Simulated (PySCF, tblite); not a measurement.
# C₄H₄BO₈ radical, a radical with neighbours: infrared bands and interaction energy, part 2 of 4

tblite 0.8.0 and PySCF 2.14.0. Atoms count from 0, parts from 1. The steps go on from the part before.

## 4. Counterpoise and decomposition: PBE0-D3(BJ)/def2-SVP

The job: settings as JSON, then the geometry in Å.

```
{"job": {"kind": "inter", "xc": "PBE0", "basis": "def2-SVP", "disp": "d3bj", "pairs": true}, "charge": 0, "multiplicity": 2, "parts": [{"atoms": "0-7", "charge": 0, "multiplicity": 2}, {"atoms": "8-10", "charge": 0, "multiplicity": 1}, {"atoms": "11-13", "charge": 0, "multiplicity": 1}, {"atoms": "14-16", "charge": 0, "multiplicity": 1}]}
C      0.025891    -0.328291     1.794760
B     -0.923586     0.491304     0.916691
O     -2.222696     0.610313     1.275875
O     -0.505218     1.138611    -0.233343
H      1.071641    -0.458925     1.572805
H     -0.310497    -0.820746     2.688865
H     -2.765743     1.110851     0.664567
H      0.413865     0.996680    -0.464985
O     -2.960254     1.633158    -1.642889
C     -2.018176     2.084251    -2.107303
O     -1.106559     2.557832    -2.613579
O      1.697233     4.131538    -2.545907
C      1.784455     3.070240    -2.135100
O      1.889562     2.004769    -1.727065
O     -1.763192     3.775416     0.297351
C     -0.621204     3.766456     0.355009
O      0.520983     3.799139     0.413852
```

Method: PBE0-D3(BJ)/def2-SVP interaction energy, counterpoise and uncorrected, gas phase.

Log:

```text
part 1, own basis, geometry of the cluster
coarse grid: 6824 points
cycle   1  E = -215.2934049290  dE =  4.120e-01  |g| = 5.802e-01  |ddm| = 2.024e+00
cycle   2  E = -215.1825164732  dE =  1.109e-01  |g| = 8.016e-01  |ddm| = 1.094e+00
cycle   3  E = -215.4219021839  dE = -2.394e-01  |g| = 5.357e-02  |ddm| = 6.629e-01
cycle   4  E = -215.4232478071  dE = -1.346e-03  |g| = 1.796e-02  |ddm| = 6.490e-02
cycle   5  E = -215.4234336968  dE = -1.859e-04  |g| = 3.698e-03  |ddm| = 2.029e-02
cycle   6  E = -215.4234421369  dE = -8.440e-06  |g| = 2.344e-03  |ddm| = 5.435e-03
final grid: 66320 points
cycle   7  E = -215.4636490498  dE = -1.999e-05  |g| = 5.603e-03  |ddm| = 1.223e-02
cycle   8  E = -215.4636368838  dE =  1.217e-05  |g| = 8.052e-03  |ddm| = 9.607e-03
cycle   9  E = -215.4636624738  dE = -2.559e-05  |g| = 6.176e-04  |ddm| = 5.618e-03
cycle  10  E = -215.4636626545  dE = -1.807e-07  |g| = 1.586e-04  |ddm| = 5.974e-04
cycle  11  E = -215.4636626689  dE = -1.442e-08  |g| = 1.191e-04  |ddm| = 2.285e-04
cycle  12  E = -215.4636626758  dE = -6.833e-09  |g| = 1.983e-05  |ddm| = 1.192e-04
cycle  13  E = -215.4636626762  dE = -4.226e-10  |g| = 4.236e-06  |ddm| = 4.196e-05
converged SCF energy = -215.4636626762

part 2, own basis, geometry of the cluster
coarse grid: 3264 points
cycle   1  E = -188.0769245381  dE =  6.714e-01  |g| = 8.301e-01  |ddm| = 2.282e+00
cycle   2  E = -187.8797731702  dE =  1.972e-01  |g| = 1.350e+00  |ddm| = 1.263e+00
cycle   3  E = -188.2031755098  dE = -3.234e-01  |g| = 2.182e-02  |ddm| = 8.091e-01
cycle   4  E = -188.2032632935  dE = -8.778e-05  |g| = 1.100e-02  |ddm| = 2.962e-02
cycle   5  E = -188.2032757006  dE = -1.241e-05  |g| = 8.190e-03  |ddm| = 1.174e-02
cycle   6  E = -188.2032880724  dE = -1.237e-05  |g| = 1.674e-03  |ddm| = 5.725e-03
cycle   7  E = -188.2032885824  dE = -5.100e-07  |g| = 1.362e-04  |ddm| = 9.748e-04
final grid: 33624 points
cycle   8  E = -188.2421892458  dE =  2.781e-06  |g| = 1.009e-02  |ddm| = 1.455e-02
cycle   9  E = -188.2421625215  dE =  2.672e-05  |g| = 1.597e-02  |ddm| = 1.453e-02
cycle  10  E = -188.2422069949  dE = -4.447e-05  |g| = 3.574e-04  |ddm| = 9.083e-03
cycle  11  E = -188.2422070209  dE = -2.596e-08  |g| = 9.685e-05  |ddm| = 3.490e-04
cycle  12  E = -188.2422070219  dE = -9.840e-10  |g| = 6.476e-05  |ddm| = 9.102e-05
cycle  13  E = -188.2422070227  dE = -8.094e-10  |g| = 1.379e-06  |ddm| = 3.993e-05
converged SCF energy = -188.2422070227

part 3, own basis, geometry of the cluster
coarse grid: 3264 points
cycle   1  E = -188.0771356628  dE =  6.733e-01  |g| = 8.289e-01  |ddm| = 2.284e+00
cycle   2  E = -187.8818117195  dE =  1.953e-01  |g| = 1.346e+00  |ddm| = 1.258e+00
cycle   3  E = -188.2028976383  dE = -3.211e-01  |g| = 2.261e-02  |ddm| = 8.059e-01
cycle   4  E = -188.2029677112  dE = -7.007e-05  |g| = 1.579e-02  |ddm| = 3.125e-02
cycle   5  E = -188.2029955721  dE = -2.786e-05  |g| = 1.067e-02  |ddm| = 1.536e-02
cycle   6  E = -188.2030173472  dE = -2.178e-05  |g| = 1.244e-03  |ddm| = 7.102e-03
cycle   7  E = -188.2030176126  dE = -2.654e-07  |g| = 1.340e-04  |ddm| = 7.019e-04
final grid: 33624 points
cycle   8  E = -188.2422887817  dE =  3.708e-06  |g| = 1.041e-02  |ddm| = 1.456e-02
cycle   9  E = -188.2422604887  dE =  2.829e-05  |g| = 1.645e-02  |ddm| = 1.498e-02
cycle  10  E = -188.2423076702  dE = -4.718e-05  |g| = 3.576e-04  |ddm| = 9.355e-03
cycle  11  E = -188.2423076976  dE = -2.740e-08  |g| = 4.109e-05  |ddm| = 3.433e-04
cycle  12  E = -188.2423076976  dE = -3.064e-11  |g| = 3.881e-05  |ddm| = 4.231e-05
cycle  13  E = -188.2423076979  dE = -2.887e-10  |g| = 2.861e-06  |ddm| = 2.452e-05
converged SCF energy = -188.2423076979

part 4, own basis, geometry of the cluster
coarse grid: 3264 points
cycle   1  E = -188.0768965035  dE =  6.725e-01  |g| = 8.293e-01  |ddm| = 2.283e+00
cycle   2  E = -187.8808860260  dE =  1.960e-01  |g| = 1.348e+00  |ddm| = 1.260e+00
cycle   3  E = -188.2028208118  dE = -3.219e-01  |g| = 2.150e-02  |ddm| = 8.071e-01
cycle   4  E = -188.2029142551  dE = -9.344e-05  |g| = 8.811e-03  |ddm| = 2.901e-02
cycle   5  E = -188.2029291663  dE = -1.491e-05  |g| = 3.298e-03  |ddm| = 9.030e-03
cycle   6  E = -188.2029298808  dE = -7.144e-07  |g| = 2.615e-03  |ddm| = 3.330e-03
final grid: 33624 points
cycle   7  E = -188.2422367422  dE =  1.028e-05  |g| = 1.248e-02  |ddm| = 1.582e-02
cycle   8  E = -188.2421751496  dE =  6.159e-05  |g| = 2.219e-02  |ddm| = 1.967e-02
cycle   9  E = -188.2422628573  dE = -8.771e-05  |g| = 3.006e-03  |ddm| = 1.344e-02
cycle  10  E = -188.2422645482  dE = -1.691e-06  |g| = 2.653e-04  |ddm| = 1.860e-03
cycle  11  E = -188.2422645627  dE = -1.455e-08  |g| = 2.893e-05  |ddm| = 2.271e-04
cycle  12  E = -188.2422645629  dE = -1.580e-10  |g| = 1.837e-06  |ddm| = 2.146e-05
converged SCF energy = -188.2422645629

part 1, own basis, relaxed alone
coarse grid: 6824 points
cycle   1  E = -215.2940159352  dE =  4.188e-01  |g| = 5.799e-01  |ddm| = 2.026e+00
cycle   2  E = -215.1841459865  dE =  1.099e-01  |g| = 7.997e-01  |ddm| = 1.090e+00
cycle   3  E = -215.4222563263  dE = -2.381e-01  |g| = 5.413e-02  |ddm| = 6.588e-01
cycle   4  E = -215.4236056585  dE = -1.349e-03  |g| = 1.907e-02  |ddm| = 6.507e-02
cycle   5  E = -215.4237946791  dE = -1.890e-04  |g| = 6.178e-03  |ddm| = 2.083e-02
cycle   6  E = -215.4238094753  dE = -1.480e-05  |g| = 3.355e-03  |ddm| = 7.089e-03
cycle   7  E = -215.4238148644  dE = -5.389e-06  |g| = 8.582e-04  |ddm| = 3.246e-03
final grid: 66320 points
cycle   8  E = -215.4640340138  dE = -2.116e-05  |g| = 4.719e-03  |ddm| = 1.190e-02
cycle   9  E = -215.4640272147  dE =  6.799e-06  |g| = 6.377e-03  |ddm| = 8.285e-03
cycle  10  E = -215.4640440897  dE = -1.688e-05  |g| = 4.925e-04  |ddm| = 4.682e-03
cycle  11  E = -215.4640441992  dE = -1.095e-07  |g| = 9.193e-05  |ddm| = 4.880e-04
cycle  12  E = -215.4640442045  dE = -5.268e-09  |g| = 6.753e-05  |ddm| = 1.367e-04
cycle  13  E = -215.4640442065  dE = -2.045e-09  |g| = 2.117e-05  |ddm| = 6.430e-05
cycle  14  E = -215.4640442069  dE = -3.436e-10  |g| = 5.411e-06  |ddm| = 3.370e-05
converged SCF energy = -215.4640442069

part 2, own basis, relaxed alone
coarse grid: 3264 points
cycle   1  E = -188.0774286373  dE =  6.732e-01  |g| = 8.292e-01  |ddm| = 2.284e+00
cycle   2  E = -187.8819954431  dE =  1.954e-01  |g| = 1.347e+00  |ddm| = 1.259e+00
cycle   3  E = -188.2032815103  dE = -3.213e-01  |g| = 2.146e-02  |ddm| = 8.060e-01
cycle   4  E = -188.2033755837  dE = -9.407e-05  |g| = 8.539e-03  |ddm| = 2.895e-02
cycle   5  E = -188.2033912715  dE = -1.569e-05  |g| = 1.453e-03  |ddm| = 8.606e-03
cycle   6  E = -188.2033915856  dE = -3.141e-07  |g| = 3.137e-04  |ddm| = 8.060e-04
final grid: 33624 points
cycle   7  E = -188.2423376124  dE =  3.048e-06  |g| = 1.023e-02  |ddm| = 1.477e-02
cycle   8  E = -188.2423100805  dE =  2.753e-05  |g| = 1.620e-02  |ddm| = 1.473e-02
cycle   9  E = -188.2423558419  dE = -4.576e-05  |g| = 5.208e-04  |ddm| = 9.224e-03
cycle  10  E = -188.2423558768  dE = -3.495e-08  |g| = 3.242e-04  |ddm| = 5.102e-04
cycle  11  E = -188.2423558969  dE = -2.008e-08  |g| = 3.344e-05  |ddm| = 2.075e-04
cycle  12  E = -188.2423558971  dE = -2.123e-10  |g| = 1.176e-06  |ddm| = 2.324e-05
converged SCF energy = -188.2423558971

part 3, own basis, relaxed alone: E = -188.2423558971 (as before)

part 4, own basis, relaxed alone: E = -188.2423558971 (as before)

cluster
final grid: 167192 points
cycle   1  E = -780.2086906759  dE = -1.785e-02  |g| = 3.997e-02  |ddm| = 5.122e-01
cycle   2  E = -780.2074145944  dE =  1.276e-03  |g| = 7.282e-02  |ddm| = 8.149e-02
cycle   3  E = -780.2094041633  dE = -1.990e-03  |g| = 1.119e-02  |ddm| = 4.852e-02
cycle   4  E = -780.2094448089  dE = -4.065e-05  |g| = 4.876e-03  |ddm| = 9.739e-03
cycle   5  E = -780.2094533211  dE = -8.512e-06  |g| = 9.886e-04  |ddm| = 3.537e-03
cycle   6  E = -780.2094536802  dE = -3.592e-07  |g| = 4.078e-04  |ddm| = 1.032e-03
cycle   7  E = -780.2094537396  dE = -5.938e-08  |g| = 1.575e-04  |ddm| = 3.350e-04
cycle   8  E = -780.2094537507  dE = -1.107e-08  |g| = 4.416e-05  |ddm| = 1.300e-04
cycle   9  E = -780.2094537521  dE = -1.396e-09  |g| = 2.921e-05  |ddm| = 7.200e-05
cycle  10  E = -780.2094537524  dE = -3.113e-10  |g| = 1.664e-05  |ddm| = 3.003e-05
converged SCF energy = -780.2094537524

part 1 in the basis of the cluster
final grid: 167192 points
cycle   1  E = -215.4674902208  dE = -3.824e-03  |g| = 9.899e-03  |ddm| = 2.430e-01
cycle   2  E = -215.4675030286  dE = -1.281e-05  |g| = 1.150e-02  |ddm| = 2.185e-02
cycle   3  E = -215.4675507845  dE = -4.776e-05  |g| = 2.015e-03  |ddm| = 8.763e-03
cycle   4  E = -215.4675521742  dE = -1.390e-06  |g| = 8.526e-04  |ddm| = 2.124e-03
cycle   5  E = -215.4675524633  dE = -2.891e-07  |g| = 2.049e-04  |ddm| = 8.019e-04
cycle   6  E = -215.4675524803  dE = -1.700e-08  |g| = 2.826e-05  |ddm| = 1.693e-04
cycle   7  E = -215.4675524809  dE = -6.165e-10  |g| = 1.054e-05  |ddm| = 3.985e-05
converged SCF energy = -215.4675524809

part 2 in the basis of the cluster
final grid: 167192 points
cycle   1  E = -188.2449427894  dE = -2.736e-03  |g| = 9.112e-03  |ddm| = 2.559e-01
cycle   2  E = -188.2449586197  dE = -1.583e-05  |g| = 8.235e-03  |ddm| = 1.663e-02
cycle   3  E = -188.2449687715  dE = -1.015e-05  |g| = 3.040e-03  |ddm| = 6.280e-03
cycle   4  E = -188.2449703043  dE = -1.533e-06  |g| = 9.721e-04  |ddm| = 2.356e-03
cycle   5  E = -188.2449704224  dE = -1.182e-07  |g| = 6.073e-04  |ddm| = 9.064e-04
cycle   6  E = -188.2449704940  dE = -7.161e-08  |g| = 1.477e-05  |ddm| = 3.837e-04
cycle   7  E = -188.2449704941  dE = -4.434e-11  |g| = 2.894e-06  |ddm| = 1.387e-05
converged SCF energy = -188.2449704941

part 3 in the basis of the cluster
final grid: 167192 points
cycle   1  E = -188.2438084557  dE = -1.501e-03  |g| = 5.891e-03  |ddm| = 1.817e-01
cycle   2  E = -188.2438140434  dE = -5.588e-06  |g| = 6.594e-03  |ddm| = 1.286e-02
cycle   3  E = -188.2438203961  dE = -6.353e-06  |g| = 3.065e-03  |ddm| = 5.584e-03
cycle   4  E = -188.2438220284  dE = -1.632e-06  |g| = 1.065e-03  |ddm| = 2.282e-03
cycle   5  E = -188.2438222200  dE = -1.916e-07  |g| = 2.632e-04  |ddm| = 7.280e-04
cycle   6  E = -188.2438222339  dE = -1.391e-08  |g| = 7.375e-06  |ddm| = 1.989e-04
cycle   7  E = -188.2438222339  dE = -1.253e-11  |g| = 2.083e-06  |ddm| = 8.491e-06
converged SCF energy = -188.2438222339

part 4 in the basis of the cluster
final grid: 167192 points
cycle   1  E = -188.2449268740  dE = -2.663e-03  |g| = 8.896e-03  |ddm| = 2.849e-01
cycle   2  E = -188.2449432253  dE = -1.635e-05  |g| = 7.766e-03  |ddm| = 1.638e-02
cycle   3  E = -188.2449522652  dE = -9.040e-06  |g| = 2.858e-03  |ddm| = 5.997e-03
cycle   4  E = -188.2449537038  dE = -1.439e-06  |g| = 5.509e-04  |ddm| = 2.115e-03
cycle   5  E = -188.2449537667  dE = -6.287e-08  |g| = 1.493e-04  |ddm| = 5.230e-04
cycle   6  E = -188.2449537708  dE = -4.060e-09  |g| = 3.557e-05  |ddm| = 1.095e-04
cycle   7  E = -188.2449537710  dE = -2.451e-10  |g| = 2.749e-06  |ddm| = 2.346e-05
converged SCF energy = -188.2449537710

parts 1 and 2 in the basis of the cluster
final grid: 167192 points
cycle   1  E = -403.7158529409  dE = -9.482e-03  |g| = 2.429e-02  |ddm| = 3.630e-01
cycle   2  E = -403.7155138282  dE =  3.391e-04  |g| = 4.103e-02  |ddm| = 5.051e-02
cycle   3  E = -403.7161354142  dE = -6.216e-04  |g| = 7.262e-03  |ddm| = 2.788e-02
cycle   4  E = -403.7161520606  dE = -1.665e-05  |g| = 3.412e-03  |ddm| = 6.504e-03
cycle   5  E = -403.7161562933  dE = -4.233e-06  |g| = 7.589e-04  |ddm| = 2.519e-03
cycle   6  E = -403.7161565331  dE = -2.399e-07  |g| = 1.479e-04  |ddm| = 7.238e-04
cycle   7  E = -403.7161565429  dE = -9.740e-09  |g| = 7.290e-05  |ddm| = 1.580e-04
cycle   8  E = -403.7161565457  dE = -2.857e-09  |g| = 2.552e-05  |ddm| = 8.010e-05
cycle   9  E = -403.7161565463  dE = -5.907e-10  |g| = 1.206e-05  |ddm| = 4.348e-05
converged SCF energy = -403.7161565463

parts 1 and 3 in the basis of the cluster
final grid: 167192 points
cycle   1  E = -403.7139891429  dE = -6.705e-03  |g| = 2.680e-02  |ddm| = 3.067e-01
cycle   2  E = -403.7130537370  dE =  9.354e-04  |g| = 5.730e-02  |ddm| = 5.670e-02
cycle   3  E = -403.7143157858  dE = -1.262e-03  |g| = 4.052e-03  |ddm| = 3.555e-02
cycle   4  E = -403.7143203599  dE = -4.574e-06  |g| = 2.403e-03  |ddm| = 4.288e-03
cycle   5  E = -403.7143223992  dE = -2.039e-06  |g| = 5.718e-04  |ddm| = 1.828e-03
cycle   6  E = -403.7143225233  dE = -1.242e-07  |g| = 1.167e-04  |ddm| = 4.862e-04
cycle   7  E = -403.7143225282  dE = -4.879e-09  |g| = 3.872e-05  |ddm| = 1.041e-04
cycle   8  E = -403.7143225288  dE = -5.732e-10  |g| = 8.664e-06  |ddm| = 3.228e-05
converged SCF energy = -403.7143225288

parts 1 and 4 in the basis of the cluster
final grid: 167192 points
cycle   1  E = -403.7140838039  dE = -7.937e-03  |g| = 1.573e-02  |ddm| = 3.628e-01
cycle   2  E = -403.7140909975  dE = -7.194e-06  |g| = 1.930e-02  |ddm| = 3.328e-02
cycle   3  E = -403.7142220938  dE = -1.311e-04  |g| = 4.640e-03  |ddm| = 1.447e-02
cycle   4  E = -403.7142278086  dE = -5.715e-06  |g| = 2.621e-03  |ddm| = 4.263e-03
cycle   5  E = -403.7142302790  dE = -2.470e-06  |g| = 7.575e-04  |ddm| = 2.019e-03
cycle   6  E = -403.7142305019  dE = -2.229e-07  |g| = 1.575e-04  |ddm| = 5.960e-04
cycle   7  E = -403.7142305118  dE = -9.875e-09  |g| = 5.351e-05  |ddm| = 1.390e-04
cycle   8  E = -403.7142305136  dE = -1.757e-09  |g| = 2.032e-05  |ddm| = 6.531e-05
cycle   9  E = -403.7142305139  dE = -3.783e-10  |g| = 8.736e-06  |ddm| = 3.509e-05
converged SCF energy = -403.7142305139

parts 2 and 3 in the basis of the cluster
final grid: 167192 points
cycle   1  E = -376.4896931669  dE = -4.628e-03  |g| = 1.934e-02  |ddm| = 3.372e-01
cycle   2  E = -376.4895095632  dE =  1.836e-04  |g| = 3.798e-02  |ddm| = 4.095e-02
cycle   3  E = -376.4897858488  dE = -2.763e-04  |g| = 4.096e-03  |ddm| = 2.464e-02
cycle   4  E = -376.4897889598  dE = -3.111e-06  |g| = 1.210e-03  |ddm| = 3.668e-03
cycle   5  E = -376.4897891543  dE = -1.945e-07  |g| = 7.302e-04  |ddm| = 1.173e-03
cycle   6  E = -376.4897892465  dE = -9.228e-08  |g| = 1.184e-04  |ddm| = 4.591e-04
cycle   7  E = -376.4897892485  dE = -1.945e-09  |g| = 6.431e-05  |ddm| = 1.046e-04
cycle   8  E = -376.4897892493  dE = -7.915e-10  |g| = 4.284e-06  |ddm| = 4.035e-05
converged SCF energy = -376.4897892493

parts 2 and 4 in the basis of the cluster
final grid: 167192 points
cycle   1  E = -376.4891701613  dE = -6.019e-03  |g| = 2.626e-02  |ddm| = 4.184e-01
cycle   2  E = -376.4888600265  dE =  3.101e-04  |g| = 4.966e-02  |ddm| = 5.002e-02
cycle   3  E = -376.4893223278  dE = -4.623e-04  |g| = 6.111e-03  |ddm| = 3.216e-02
cycle   4  E = -376.4893281591  dE = -5.831e-06  |g| = 2.700e-03  |ddm| = 5.133e-03
cycle   5  E = -376.4893293861  dE = -1.227e-06  |g| = 6.448e-04  |ddm| = 1.907e-03
cycle   6  E = -376.4893294678  dE = -8.165e-08  |g| = 7.324e-05  |ddm| = 5.303e-04
cycle   7  E = -376.4893294682  dE = -4.712e-10  |g| = 5.752e-05  |ddm| = 7.858e-05
cycle   8  E = -376.4893294689  dE = -6.282e-10  |g| = 8.441e-06  |ddm| = 3.880e-05
converged SCF energy = -376.4893294689

parts 3 and 4 in the basis of the cluster
final grid: 167192 points
cycle   1  E = -376.4886251030  dE = -4.539e-03  |g| = 1.803e-02  |ddm| = 3.593e-01
cycle   2  E = -376.4885042493  dE =  1.209e-04  |g| = 3.256e-02  |ddm| = 3.618e-02
cycle   3  E = -376.4887030908  dE = -1.988e-04  |g| = 5.191e-03  |ddm| = 2.205e-02
cycle   4  E = -376.4887079963  dE = -4.905e-06  |g| = 1.389e-03  |ddm| = 4.007e-03
cycle   5  E = -376.4887082496  dE = -2.534e-07  |g| = 7.004e-04  |ddm| = 1.157e-03
cycle   6  E = -376.4887083399  dE = -9.026e-08  |g| = 7.965e-05  |ddm| = 4.897e-04
cycle   7  E = -376.4887083405  dE = -5.858e-10  |g| = 5.956e-05  |ddm| = 8.050e-05
cycle   8  E = -376.4887083412  dE = -6.823e-10  |g| = 5.104e-06  |ddm| = 3.816e-05
converged SCF energy = -376.4887083412

Interaction energy (kcal/mol)
  counterpoise      -10.423
  uncorrected       -17.235
  dispersion part    -5.306
  deformation         0.421
  binding           -10.002

Decomposition of the uncorrected value (kcal/mol)
  electrostatic     -14.659
  Pauli              14.412
  orbital           -11.682
  dispersion         -5.306

Charge of each part in the cluster: 0.005 -0.004 0.003 -0.003

Pairs (kcal/mol): 1-2 -3.501, 1-3 -2.437, 1-4 -2.408, 2-3 -1.211, 2-4 -0.481, 3-4 -0.692
  two-body sum -10.729, many-body rest 0.306
```

Wall time 8.5 min (1 thread of Intel Xeon at 2.50GHz, shared host); peak memory 0.59 GiB.

Contacts at this geometry (a selection, picked against the atoms' radii; other short pairs can be missing):

```csv
atoms,distance (Å),kind (by distance and angle),angle (°)
H7···O13,2.19,hydrogen bond,136
H6···O8,2.37,hydrogen bond,141
```

The decomposition goes in steps from the parts' own densities: electrostatics between them unchanged, then the rise on making their orbitals orthogonal (called Pauli here; it holds the exchange-correlation between the parts too, so it can be small or negative at long range), then orbital relaxation, then the dispersion term. Charges of the parts share the cluster's density out in proportion to the parts' own densities.

The SCF energies in the log hold no dispersion term; the tabulated energies do.

The parts:

```csv
part,SMILES,deformation (kcal/mol),HOMO alone (eV),charge in the cluster (e)
1,[CH2]B(O)O,0.24,-6.96,0.005
2,O=C=O,0.09,-10.54,-0.004
3,O=C=O,0.03,-10.54,0.003
4,O=C=O,0.06,-10.54,-0.003
```

[end of part 2 of 4]
